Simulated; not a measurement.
# A two-dimensional sheet of HfSeS of the 1H type: thickness against lattice constant, part 3 of 4

Aim: map the energy of a two-dimensional sheet of HfSeS of the 1H type (3 atoms in the cell) over two coordinates, and find its wells, ridges and stiffness.

DFT PBE+D3(BJ), scalar-relativistic, plane waves, PAW. Earlier steps stand in the parts before.

## 4. The relaxation

input.yaml reads:

```yaml
crystal:
  lattice:
    - [3.579596489, 0.0, 0.0]
    - [-1.7897982445, 3.1000214947, 0.0]
    - [0.0, 0.0, 32.0]
  atoms:
    - { symbol: Hf, position: [0.0, 0.0, 0.5024125023] }
    - { symbol: S, position: [0.3333333333, 0.6666666667, 0.549522209] }
    - { symbol: Se, position: [0.3333333333, 0.6666666667, 0.4480652886] }
  periodic: [true, true, false]
basis:
  ecutwfc: 420
kpoints:
  mp_grid: { grid: [9, 9, 1] }
hamiltonian:
  xc: pbe
  dispersion: d3bj
scf:
  occupations: { method: gaussian, width: 0.02 }
output:
  forces: true
  stress: true
  eigenvalues: true
relax:
  adjacent_minimum: "off"
  f_tol: 0.005
  max_steps: 80
  cell: { stress_2d_tol: 0.02 }
```

On the command line:

```sh
> dft run input.yaml --threads 1 --pin off --max-ram 3072MiB --backend cpu --events-out ev --progress --plain --runs-dir out
```

What it wrote:

```text
Warning: RAYON_NUM_THREADS=1 ignored (pool sized by the plan → 1); use --threads N
[... 10 set-up lines as earlier in the session ...]
Crystal: 3 atoms, lattice volume = 355.098 Å³
Basis set: ecut = 420 eV, 6785 PW (Γ), exchange–correlation on 48×48×432 points (8 copies of the dense FFT grid, shifted against one another)
Bands: 29, of which v1, the nominal top of the filled ones, is band 24 counted from 1 (23 counted from 0)
[... 1 set-up line as earlier in the session ...]
Space group: P3m1 (ITA 156), of the structure as read, at distance tolerance 7.1e-5 Å
k-points: 12 of 81 (time reversal used)
[... 10 set-up lines as earlier in the session ...]
SCF iter   1: F=—  HF=-22097.028245 eV  |F-HF|=—  |Δ(HF+E_count)|=         —  Δρ=1.82e-3  dr2=5.12e-2  ethr=1.77e-3  ⟨swp⟩=13.9  Hψ=2369  notcnv=0
preconditioner: auto → Resta (q_TF=auto, 1.955 Å⁻¹)  ε∞=1.8  [insulator: Δε(μ)=0.989 eV  Ē_g=11.882 eV  σ=0.020 eV  W_gap=1.00  n_scr=18 (ndim 8)  ℏωp=10.8 eV  f_vac=0.787  D(μ)=0.00/eV (n_scr^D=0)  ε∞_Penn≈1.8  vacuum switching on, ρ_ref=1.0e-2 e/Å³]
SCF iter   2: F=—  HF=-22097.048265 eV  |F-HF|=—  |Δ(HF+E_count)|=   2.00e-2  Δρ=2.39e-3  dr2=2.07e-1  ethr=1.07e-4  ⟨swp⟩=4.8  Hψ=915  notcnv=0  defer=12
SCF iter   3: F=—  HF=-22097.030414 eV  |F-HF|=—  |Δ(HF+E_count)|=   1.79e-2  Δρ=7.58e-4  dr2=2.73e-3  ethr=1.07e-4  ⟨swp⟩=3.4  Hψ=542  notcnv=0  defer=12
SCF iter   4: F=—  HF=-22097.032336 eV  |F-HF|=—  |Δ(HF+E_count)|=   1.92e-3  Δρ=3.35e-4  dr2=1.39e-3  ethr=5.70e-6  ⟨swp⟩=3.5  Hψ=899  notcnv=0  defer=12
SCF iter   5: F=—  HF=-22097.032126 eV  |F-HF|=—  |Δ(HF+E_count)|=   2.10e-4  Δρ=1.10e-4  dr2=3.79e-5  ethr=2.90e-6  ⟨swp⟩=2.6  Hψ=464  notcnv=0  defer=12
SCF iter   6: F=—  HF=-22097.032197 eV  |F-HF|=—  |Δ(HF+E_count)|=   7.09e-5  Δρ=4.13e-5  dr2=5.96e-6  ethr=7.89e-8  ⟨swp⟩=3.3  Hψ=798  notcnv=0  defer=12
SCF iter   7: F=—  HF=-22097.032201 eV  |F-HF|=—  |Δ(HF+E_count)|=   4.20e-6  Δρ=1.22e-5  dr2=5.04e-7  ethr=1.24e-8  ⟨swp⟩=3.0  Hψ=663  notcnv=0  defer=12
SCF iter   8: F=—  HF=-22097.032201 eV  |F-HF|=—  |Δ(HF+E_count)|=   6.11e-7  Δρ=5.74e-6  dr2=1.18e-7  ethr=2.08e-10  ⟨swp⟩=16.6  Hψ=2299  notcnv=0
SCF iter   9: F=-22097.032201 eV  HF=-22097.032201 eV  |F-HF|=9.91e-9  |Δ(HF+E_count)|=   6.63e-8  Δρ=1.65e-6  dr2=1.01e-8  ethr=2.08e-10  ⟨swp⟩=7.3  Hψ=1692  notcnv=0
SCF 1 converged in 9 iterations: F = -22097.032201 eV  dr2 = 1.01e-8
relax step   1: F+E_penalty+E_count = -22097.03220149 eV  Δ(F+E_penalty+E_count) = +0.000e0 eV  max|allowed force component| = 1.171e-2 eV/Å  Δτ_max = 0.0000 Å  P = -0.080 N/m  Ω = 355.098 Å³  fix = [c, alpha, beta]  reactions: c -0.000 N/m  (9 SCF iters, dr2 threshold 1.00e-7 eV, accepted)
Crystal: 3 atoms, lattice volume = 354.247 Å³
[... 2 set-up lines as earlier in the session ...]
iter 1 solved again at ethr=1.17e-7 eV; its pass at ethr=3.10e-3 eV (dr2=5.61e-5 eV) is discarded
SCF iter   1: F=—  HF=-22097.032095 eV  |F-HF|=—  |Δ(HF+E_count)|=         —  Δρ=1.11e-4  dr2=4.77e-5  ethr=1.17e-7  ⟨swp⟩=4.2  Hψ=2480  notcnv=0
preconditioner: auto → Resta (q_TF=auto, 1.955 Å⁻¹)  ε∞=1.8  [insulator: Δε(μ)=0.905 eV  Ē_g=11.868 eV  σ=0.020 eV  W_gap=1.00  n_scr=18 (ndim 8)  ℏωp=10.8 eV  f_vac=0.786  D(μ)=0.00/eV (n_scr^D=0)  ε∞_Penn≈1.8  vacuum switching on, ρ_ref=1.0e-2 e/Å³]
SCF iter   2: F=—  HF=-22097.032078 eV  |F-HF|=—  |Δ(HF+E_count)|=   1.73e-5  Δρ=5.24e-5  dr2=1.43e-5  ethr=9.95e-8  ⟨swp⟩=2.2  Hψ=453  notcnv=0
SCF iter   3: F=—  HF=-22097.032078 eV  |F-HF|=—  |Δ(HF+E_count)|=   9.63e-8  Δρ=4.60e-5  dr2=8.37e-5  ethr=2.98e-8  ⟨swp⟩=3.2  Hψ=630  notcnv=0  recentre
SCF iter   4: F=—  HF=-22097.032072 eV  |F-HF|=—  |Δ(HF+E_count)|=   5.75e-6  Δρ=1.05e-5  dr2=5.38e-7  ethr=2.98e-8  ⟨swp⟩=2.6  Hψ=409  notcnv=0
SCF iter   5: F=—  HF=-22097.032148 eV  |F-HF|=—  |Δ(HF+E_count)|=   7.61e-5  Δρ=4.17e-6  dr2=7.16e-8  ethr=1.12e-9  ⟨swp⟩=3.5  Hψ=785  notcnv=0
SCF iter   6: F=—  HF=-22097.032148 eV  |F-HF|=—  |Δ(HF+E_count)|=   2.92e-8  Δρ=1.91e-6  dr2=4.87e-8  ethr=1.49e-10  ⟨swp⟩=3.4  Hψ=787  notcnv=0
SCF iter   7: F=-22097.032148 eV  HF=-22097.032148 eV  |F-HF|=1.33e-9  |Δ(HF+E_count)|=   3.56e-9  Δρ=4.74e-7  dr2=8.31e-10  ethr=1.90e-11  ⟨swp⟩=6.4  Hψ=1984  notcnv=0
SCF 2 converged in 7 iterations: F = -22097.032148 eV  dr2 = 8.31e-10
relax step   2: F+E_penalty+E_count = -22097.03214816 eV  Δ(F+E_penalty+E_count) = +5.333e-5 eV  max|allowed force component| = 4.806e-2 eV/Å  Δτ_max = 0.0048 Å  P = -0.004 N/m  Ω = 354.247 Å³  energy of the carried Pulay correction = +2.270e-5 eV  fix = [c, alpha, beta]  (7 SCF iters, dr2 threshold 9.11e-9 eV, rejected (line search))
Crystal: 3 atoms, lattice volume = 354.683 Å³
iter 1 solved again at ethr=4.98e-8 eV; its pass at ethr=3.10e-3 eV (dr2=2.39e-5 eV) is discarded
SCF iter   1: F=—  HF=-22097.032206 eV  |F-HF|=—  |Δ(HF+E_count)|=         —  Δρ=7.53e-5  dr2=2.30e-5  ethr=4.98e-8  ⟨swp⟩=4.2  Hψ=2432  notcnv=0
preconditioner: auto → Resta (q_TF=auto, 1.955 Å⁻¹)  ε∞=1.8  [insulator: Δε(μ)=0.919 eV  Ē_g=11.870 eV  σ=0.020 eV  W_gap=1.00  n_scr=18 (ndim 8)  ℏωp=10.8 eV  f_vac=0.787  D(μ)=0.00/eV (n_scr^D=0)  ε∞_Penn≈1.8  vacuum switching on, ρ_ref=1.0e-2 e/Å³]
SCF iter   2: F=—  HF=-22097.032187 eV  |F-HF|=—  |Δ(HF+E_count)|=   1.91e-5  Δρ=3.50e-5  dr2=7.76e-6  ethr=4.79e-8  ⟨swp⟩=2.2  Hψ=462  notcnv=0
SCF iter   3: F=—  HF=-22097.032185 eV  |F-HF|=—  |Δ(HF+E_count)|=   1.37e-6  Δρ=2.52e-5  dr2=1.34e-5  ethr=1.62e-8  ⟨swp⟩=3.0  Hψ=562  notcnv=0
SCF iter   4: F=—  HF=-22097.032187 eV  |F-HF|=—  |Δ(HF+E_count)|=   1.92e-6  Δρ=1.23e-5  dr2=4.06e-6  ethr=1.62e-8  ⟨swp⟩=2.8  Hψ=428  notcnv=0
SCF iter   5: F=—  HF=-22097.032266 eV  |F-HF|=—  |Δ(HF+E_count)|=   7.83e-5  Δρ=5.13e-6  dr2=1.07e-7  ethr=8.46e-9  ⟨swp⟩=2.3  Hψ=415  notcnv=0
SCF iter   6: F=—  HF=-22097.032266 eV  |F-HF|=—  |Δ(HF+E_count)|=   6.60e-8  Δρ=1.87e-6  dr2=1.80e-8  ethr=2.24e-10  ⟨swp⟩=3.2  Hψ=801  notcnv=0
SCF iter   7: F=—  HF=-22097.032266 eV  |F-HF|=—  |Δ(HF+E_count)|=   5.64e-9  Δρ=6.86e-7  dr2=3.01e-9  ethr=3.76e-11  ⟨swp⟩=3.2  Hψ=832  notcnv=0
SCF iter   8: F=—  HF=-22097.032266 eV  |F-HF|=—  |Δ(HF+E_count)|=  6.04e-10  Δρ=1.95e-7  dr2=1.24e-10  ethr=6.28e-12  ⟨swp⟩=2.9  Hψ=706  notcnv=0
SCF iter   9: F=—  HF=-22097.032266 eV  |F-HF|=—  |Δ(HF+E_count)|=  3.35e-10  Δρ=7.02e-8  dr2=2.53e-11  ethr=1.00e-12  ⟨swp⟩=3.1  Hψ=760  notcnv=0
SCF iter  10: F=-22097.032266 eV  HF=-22097.032266 eV  |F-HF|=9.09e-11  |Δ(HF+E_count)|=  4.73e-11  Δρ=1.69e-8  dr2=7.07e-13  ethr=1.00e-12  ⟨swp⟩=9.0  Hψ=2469  notcnv=0
SCF 3 converged in 10 iterations: F = -22097.032266 eV  dr2 = 7.07e-13
relax step   3: F+E_penalty+E_count = -22097.03226558 eV  Δ(F+E_penalty+E_count) = -6.408e-5 eV  max|allowed force component| = 5.388e-3 eV/Å  Δτ_max = 0.0015 Å  P = -0.028 N/m  Ω = 354.683 Å³  energy of the carried Pulay correction = +1.107e-5 eV  fix = [c, alpha, beta]  reactions: c -0.000 N/m  (10 SCF iters, accepted)
Crystal: 3 atoms, lattice volume = 354.544 Å³
iter 1 solved again at ethr=1.07e-8 eV; its pass at ethr=3.10e-3 eV (dr2=5.13e-6 eV) is discarded
SCF iter   1: F=—  HF=-22097.032211 eV  |F-HF|=—  |Δ(HF+E_count)|=         —  Δρ=1.43e-5  dr2=4.69e-6  ethr=1.07e-8  ⟨swp⟩=3.0  Hψ=2236  notcnv=0
preconditioner: auto → Resta (q_TF=auto, 1.955 Å⁻¹)  ε∞=1.8  [insulator: Δε(μ)=0.919 eV  Ē_g=11.871 eV  σ=0.020 eV  W_gap=1.00  n_scr=18 (ndim 8)  ℏωp=10.8 eV  f_vac=0.787  D(μ)=0.00/eV (n_scr^D=0)  ε∞_Penn≈1.8  vacuum switching on, ρ_ref=1.0e-2 e/Å³]
SCF iter   2: F=—  HF=-22097.032275 eV  |F-HF|=—  |Δ(HF+E_count)|=   6.35e-5  Δρ=1.70e-5  dr2=7.85e-6  ethr=9.77e-9  ⟨swp⟩=3.0  Hψ=538  notcnv=0
SCF iter   3: F=—  HF=-22097.032274 eV  |F-HF|=—  |Δ(HF+E_count)|=   7.69e-7  Δρ=5.88e-6  dr2=1.23e-6  ethr=9.77e-9  ⟨swp⟩=2.4  Hψ=465  notcnv=0
SCF iter   4: F=—  HF=-22097.032274 eV  |F-HF|=—  |Δ(HF+E_count)|=   1.00e-7  Δρ=2.47e-6  dr2=2.47e-8  ethr=2.56e-9  ⟨swp⟩=2.4  Hψ=409  notcnv=0
SCF iter   5: F=—  HF=-22097.032274 eV  |F-HF|=—  |Δ(HF+E_count)|=   7.61e-9  Δρ=1.14e-6  dr2=3.76e-9  ethr=5.15e-11  ⟨swp⟩=3.2  Hψ=742  notcnv=0
SCF iter   6: F=—  HF=-22097.032274 eV  |F-HF|=—  |Δ(HF+E_count)|=   3.86e-9  Δρ=7.00e-7  dr2=1.44e-9  ethr=3.78e-12  ⟨swp⟩=8.2  Hψ=2013  notcnv=0
SCF iter   7: F=-22097.032274 eV  HF=-22097.032274 eV  |F-HF|=4.26e-10  |Δ(HF+E_count)|=   2.02e-9  Δρ=2.00e-7  dr2=1.76e-10  ethr=3.01e-12  ⟨swp⟩=5.3  Hψ=1378  notcnv=0
SCF 4 converged in 7 iterations: F = -22097.032274 eV  dr2 = 1.76e-10
relax step   4: F+E_penalty+E_count = -22097.03227389 eV  Δ(F+E_penalty+E_count) = -8.313e-6 eV  max|allowed force component| = 2.698e-4 eV/Å  Δτ_max = 0.0001 Å  P = -0.001 N/m  Ω = 354.544 Å³  energy of the carried Pulay correction = +1.476e-5 eV  fix = [c, alpha, beta]  reactions: c -0.000 N/m  (7 SCF iters, dr2 threshold 1.81e-9 eV, accepted)
[... 1 set-up line as earlier in the session ...]
iter 1 solved again at ethr=5.86e-7 eV; its pass at ethr=3.10e-3 eV (dr2=2.81e-4 eV) is discarded
SCF iter   1: F=—  HF=-22097.032189 eV  |F-HF|=—  |Δ(HF+E_count)|=         —  Δρ=1.82e-6  dr2=1.90e-8  ethr=5.86e-7  ⟨swp⟩=5.2  Hψ=3787  notcnv=0
eigensolver tolerance schedule: the retry pair's looser diagonalisation over-reported the residual by 14798.76 of it (diagonalisation noise at an unbounded share of the residual, at the tolerance the schedule requests for it); recorded, not acted on — ethr = c·dr2/N_el stays at c = 1.0e-1
preconditioner: auto → Resta (q_TF=auto, 1.955 Å⁻¹)  ε∞=1.8  [insulator: Δε(μ)=0.920 eV  Ē_g=11.871 eV  σ=0.020 eV  W_gap=1.00  n_scr=18 (ndim 8)  ℏωp=10.8 eV  f_vac=0.787  D(μ)=0.00/eV (n_scr^D=0)  ε∞_Penn≈1.8  vacuum switching on, ρ_ref=1.0e-2 e/Å³]
SCF iter   2: F=—  HF=-22097.032260 eV  |F-HF|=—  |Δ(HF+E_count)|=   7.10e-5  Δρ=1.78e-6  dr2=4.37e-8  ethr=3.96e-11  ⟨swp⟩=6.2  Hψ=1437  notcnv=0
SCF iter   3: F=—  HF=-22097.032260 eV  |F-HF|=—  |Δ(HF+E_count)|=   7.42e-9  Δρ=6.54e-7  dr2=3.41e-9  ethr=3.96e-11  ⟨swp⟩=3.2  Hψ=614  notcnv=0
SCF iter   4: F=—  HF=-22097.032260 eV  |F-HF|=—  |Δ(HF+E_count)|=  2.40e-10  Δρ=4.04e-7  dr2=3.13e-9  ethr=7.11e-12  ⟨swp⟩=3.0  Hψ=588  notcnv=0
SCF iter   5: F=—  HF=-22097.032260 eV  |F-HF|=—  |Δ(HF+E_count)|=  3.64e-10  Δρ=2.59e-7  dr2=3.16e-10  ethr=6.51e-12  ⟨swp⟩=2.2  Hψ=388  notcnv=0
SCF iter   6: F=—  HF=-22097.032260 eV  |F-HF|=—  |Δ(HF+E_count)|=  1.71e-10  Δρ=5.38e-8  dr2=1.65e-11  ethr=1.00e-12  ⟨swp⟩=3.1  Hψ=680  notcnv=0
SCF iter   7: F=—  HF=-22097.032260 eV  |F-HF|=—  |Δ(HF+E_count)|=  9.46e-11  Δρ=2.98e-8  dr2=3.06e-12  ethr=1.00e-12  ⟨swp⟩=1.8  Hψ=446  notcnv=0
SCF iter   8: F=-22097.032260 eV  HF=-22097.032260 eV  |F-HF|=1.42e-10  |Δ(HF+E_count)|=  2.55e-11  Δρ=5.33e-9  dr2=1.99e-13  ethr=1.00e-12  ⟨swp⟩=9.8  Hψ=2196  notcnv=0
SCF 5 converged in 8 iterations: F = -22097.032260 eV  dr2 = 1.99e-13
relax step   5: F+E_penalty+E_count = -22097.03226003 eV  Δ(F+E_penalty+E_count) = +1.386e-5 eV  max|allowed force component| = 2.694e-4 eV/Å  Δτ_max = 0.0000 Å  P = -0.001 N/m  Ω = 354.544 Å³  fix = [c, alpha, beta]  reactions: c -0.000 N/m  stress off target by 9.22e-4 N/m on what of the cell is left free  SCF on the basis re-selected at this cell (its energy is not comparable with the rows above)  (8 SCF iters)
basis re-selected at this cell: Δ(F+E_penalty+E_count) = +1.386e-5 eV, ΔP = -0.000 N/m vs the last step (what re-selecting the basis moved, of the pressure what is left beyond the Pulay correction that the steps carried, after the strain that the cell walked since its last selection, with what the two solves' SCF thresholds leave and, on support functions, any second-order correction that the steps lacked; it is no measure of the basis error at this ecutwfc). This SCF's stress stands 9.22e-4 N/m from its target on what of the cell is left free (relax.cell.stress_2d_tol is 2.00e-2 N/m) and its largest allowed force component is 2.69e-4 eV/Å (relax.f_tol is 5.00e-3 eV/Å): within both
SCF converged after 8 iterations
Free energy (F): -22097.032260 eV
Harris-Foulkes:  -22097.032260 eV  (|F-HF|=1.42e-10)
Internal energy: -22097.032260 eV  (E = F + TS)
E sigma→0 (E₀):  -22097.032260 eV
Fermi energy:    -6.042161 eV
--- Per-component energies (eV) ---
  E_band       = -1309.848854
  E_kinetic    = 647.266282
  E_local      = -133557.218418  (includes V_loc(G=0)·N_el)
  E_nonlocal   = -1811.608183
  E_hartree    = 66111.835231
  E_xc         = -501.252876
  E_vxc        = -451.622252  (∫ρ·V_xc dr)
  E_paw        = -9438.037547  (= ΣΔE_a)
  E_vpaw       = 1639.663860  (= ΣTr[D̂ρ^β])
  E_aug_tail   = -0.000581  (compensation charges beyond the density's cutoff)
  E_ewald      = 56452.729391
  E_disp       = -0.745559  (pairwise vdW)
  E_smearing   = -0.000000  (= −TS)
  E_closure    = 0.000000  (closes the sum)
  Σ components = -22097.032260   (vs F -22097.032260, Δ=0.00e0)
--- Forces (eV/Å), atoms counted from 1 ---
  atom   1  Hf     0.00000000     0.00000000    -0.00023966
  atom   2  S      0.00000000     0.00000000     0.00026917
  atom   3  Se     0.00000000     0.00000000    -0.00003019
  max |Σ_I F_I| component: 6.79e-7 eV/Å
--- 2D stress c σ (N/m, compression-positive) ---
       -0.000922       0.000000      -0.000000
        0.000000      -0.000922       0.000000
       -0.000000       0.000000      -0.000000
  P = ½ c Tr σ = -0.0009 N/m
--- Band table (eV; the first three rows and the last of 12) ---
  k-point 0: bands = ["-68.1573", "-52.5205", "-52.5205", "-52.4900", "-52.4900", "-52.4776", "-36.7758", "-36.7677", "-36.7677", "-19.3082", "-18.2481", "-18.1272", "-18.1269", "-18.0969", "-18.0969", "-18.0813", "-18.0813", "-17.8722", "-10.7040", "-8.1035", "-8.1035", "-7.0095", "-6.5018", "-6.5018", "-3.9873", "-2.3695", "-2.3695", "-2.2421", "-2.2421"]
  k-point 1: bands = ["-68.1563", "-52.5205", "-52.5203", "-52.4901", "-52.4901", "-52.4775", "-36.7933", "-36.7735", "-36.7706", "-19.1824", "-18.2387", "-18.1299", "-18.1242", "-18.0965", "-18.0953", "-18.0816", "-18.0807", "-17.8387", "-10.5330", "-8.5557", "-8.0569", "-7.2839", "-6.6678", "-6.6259", "-4.2433", "-2.5723", "-2.3818", "-2.2757", "-1.9814"]
  k-point 2: bands = ["-68.1540", "-52.5204", "-52.5199", "-52.4902", "-52.4901", "-52.4773", "-36.8574", "-36.7881", "-36.7574", "-18.8539", "-18.2206", "-18.1373", "-18.1186", "-18.0941", "-18.0913", "-18.0824", "-18.0716", "-17.7425", "-10.1153", "-9.3984", "-8.1133", "-8.0398", "-6.8967", "-6.7651", "-4.9294", "-2.5352", "-2.4295", "-2.0169", "-1.3177"]
  k-point 11: bands = ["-68.1484", "-52.5197", "-52.5195", "-52.4905", "-52.4903", "-52.4768", "-36.9316", "-36.9006", "-36.7257", "-18.2460", "-18.1554", "-18.1381", "-18.1375", "-18.0901", "-18.0870", "-18.0856", "-17.7989", "-17.3951", "-10.0325", "-9.9555", "-9.1755", "-8.9549", "-8.1892", "-7.0704", "-4.6743", "-3.1333", "-1.1615", "-0.9378", "-0.1658"]
--- Relaxed structure (4 steps of the walk, 3 accepted, 1 SCFs on fresh bases) ---
  F+E_penalty+E_count = -22097.03226003 eV   max|allowed force component| = 2.694e-4 eV/Å   (the final SCF, on the basis selected at the relaxed cell)
  cell:  # Å, volume = 354.5444 Å³
    - [3.5768031312701947, 0.0, -1.076689762843857e-81]
    - [-1.7884015656350973, 3.097602376015715, 1.9435163758253107e-81]
    - [-9.625127445866488e-81, 1.4504895497423168e-80, 32.0]
  atoms:
    - { symbol: Hf, position: [2.5806165304756955e-21, -3.700743415524894e-17, 0.5024147540904446] }
    - { symbol: S, position: [0.3333333333333333, 0.6666666666666666, 0.549563575702256] }
    - { symbol: Se, position: [0.3333333333333333, 0.6666666666666666, 0.44802167010729943] }
```

Run time: 80 s. Hardware: 1 thread of Arm Neoverse V1, shared host; peak memory 0.53 GiB.

Step by step:

| step | E - E(step 1) (eV/cell) | largest force component (eV/Å) | pressure (GPa) | volume (Å³) |
| --- | --- | --- | --- | --- |
| 1 | 0.0000 | 0.0117 | n/a | 355.10 |
| 2 | 0.0001 | 0.0481 | n/a | 354.25 |
| 3 | -0.0001 | 0.0054 | n/a | 354.68 |
| 4 | -0.0001 | 0.0003 | n/a | 354.54 |
| 5 | -0.0001 | 0.0003 | n/a | 354.54 |

Step 1 is the start. Step 5 repeats the geometry before it on a plane-wave basis chosen anew for that cell, so its energy need not be comparable with the rows above. Step 2 was tried and not accepted.

|  | before | after | change |
| --- | --- | --- | --- |
| a (Å) | 3.580 | 3.577 | -0.1 % |
| b (Å) | 3.580 | 3.577 | -0.1 % |
| shortest distance (Å) | 2.558 | 2.558 | 0.0 % |
| space group (0.01 Å) | P3m1 | P3m1 | same |

Forces and stress were held to the start's 6 operations: a distortion of lower symmetry was not tested.

## 5. Setting up the map

Atoms count from 1 in the order of the input.

The lattice constant and the thickness of a sheet are varied, nothing relaxed.

First coordinate, lattice constant a of the sheet (both vectors scaled alike): 7 values from 3.362 to 3.791 Å. Second coordinate, thickness: height of S2 above Se3, all heights scaled alike: 7 values from 2.996 to 3.503 Å.

Nothing else is relaxed. Points are written as (first, second).

Below, 8 of the grid's runs; all are launched alike.

## 6. Point (3.362 Å, 2.996 Å)

Along c the cell is not periodic, so the sheet has no images above or below.

input.yaml reads:

```yaml
crystal:
  lattice:
    - [3.362, 0.0, 0.0]
    - [-1.681, 2.9115774075, 0.0]
    - [0.0, 0.0, 32.0]
  atoms:
    - { symbol: Hf, position: [0.0, 0.0, 0.5021323478] }
    - { symbol: S, position: [0.3333333333, 0.6666666667, 0.5456051229] }
    - { symbol: Se, position: [0.3333333333, 0.6666666667, 0.4519801229] }
  periodic: [true, true, false]
basis:
  ecutwfc: 420
kpoints:
  mp_grid: { grid: [9, 9, 1] }
hamiltonian:
  xc: pbe
  dispersion: d3bj
scf:
  occupations: { method: gaussian, width: 0.02 }
output:
  forces: true
  stress: true
  eigenvalues: true
```

On the command line:

```sh
> dft run input.yaml --threads 1 --pin off --max-ram 3072MiB --backend cpu --events-out ev --progress --plain --runs-dir out
```

What it wrote, shortened:

```text
Warning: RAYON_NUM_THREADS=1 ignored (pool sized by the plan → 1); use --threads N
[...]
[... 5 set-up lines as earlier in the session ...]
[...]
Crystal: 3 atoms, lattice volume = 313.239 Å³
[...]
--- Forces (eV/Å), atoms counted from 1 ---
  atom   1  Hf    -0.00000000     0.00000000     0.25050059
  atom   2  S      0.00000000     0.00000000     3.44473615
  atom   3  Se    -0.00000000     0.00000000    -3.69520029
[...]
--- 2D stress c σ (N/m, compression-positive) ---
       15.230191       0.000000       0.000000
        0.000000      15.230191       0.000000
        0.000000       0.000000       0.000000
  P = ½ c Tr σ = 15.2302 N/m
--- Band table (eV; the first three rows and the last of 12) ---
[...]
  ° read free of the cell's end (the report's vacuum.weakly_bound_levels)
```

Run time: 14 s. Hardware: 1 thread of Arm Neoverse V1, shared host; peak memory 0.49 GiB.

From the log: gap on the mesh 0.71 eV; ionisation potential 6.16 eV (top face), 6.41 eV (bottom face); electron affinity 5.45 eV (top face), 5.70 eV (bottom face).

## 7. The run at (3.648 Å, 3.165 Å)

input.yaml reads:

```yaml
crystal:
  lattice:
    - [3.648, 0.0, 0.0]
    - [-1.824, 3.159260673, 0.0]
    - [0.0, 0.0, 32.0]
  atoms:
    - { symbol: Hf, position: [0.0, 0.0, 0.5023207368] }
    - { symbol: S, position: [0.3333333333, 0.6666666667, 0.5482457479] }
    - { symbol: Se, position: [0.3333333333, 0.6666666667, 0.4493394979] }
  periodic: [true, true, false]
basis:
  ecutwfc: 420
kpoints:
  mp_grid: { grid: [9, 9, 1] }
hamiltonian:
  xc: pbe
  dispersion: d3bj
scf:
  occupations: { method: gaussian, width: 0.02 }
output:
  forces: true
  stress: true
  eigenvalues: true
```

On the command line:

```sh
> dft run input.yaml --threads 1 --pin off --max-ram 3072MiB --backend cpu --events-out ev --progress --plain --runs-dir out
```

What it wrote, shortened:

```text
[...]
SCF converged after 9 iterations
Free energy (F): -22096.991670 eV
[...]
E sigma→0 (E₀):  -22096.991670 eV
Fermi energy:    -6.067632 eV
[...]
--- Forces (eV/Å), atoms counted from 1 ---
  atom   1  Hf     0.00000000    -0.00000000     0.11267075
  atom   2  S      0.00000000    -0.00000000     0.31269966
  atom   3  Se    -0.00000000    -0.00000000    -0.42535715
[...]
--- 2D stress c σ (N/m, compression-positive) ---
       -1.748655       0.000000       0.000000
        0.000000      -1.748655       0.000000
        0.000000       0.000000       0.000000
  P = ½ c Tr σ = -1.7487 N/m
--- Band table (eV; the first three rows and the last of 12) ---
[...]
```

Wall time 19 s (1 thread of Arm Neoverse V1, shared host); peak memory 0.51 GiB.

Read from this run: gap on the mesh 0.96 eV; ionisation potential 6.51 eV (top face), 6.58 eV (bottom face); electron affinity 5.55 eV (top face), 5.63 eV (bottom face).

[end of part 3 of 4]
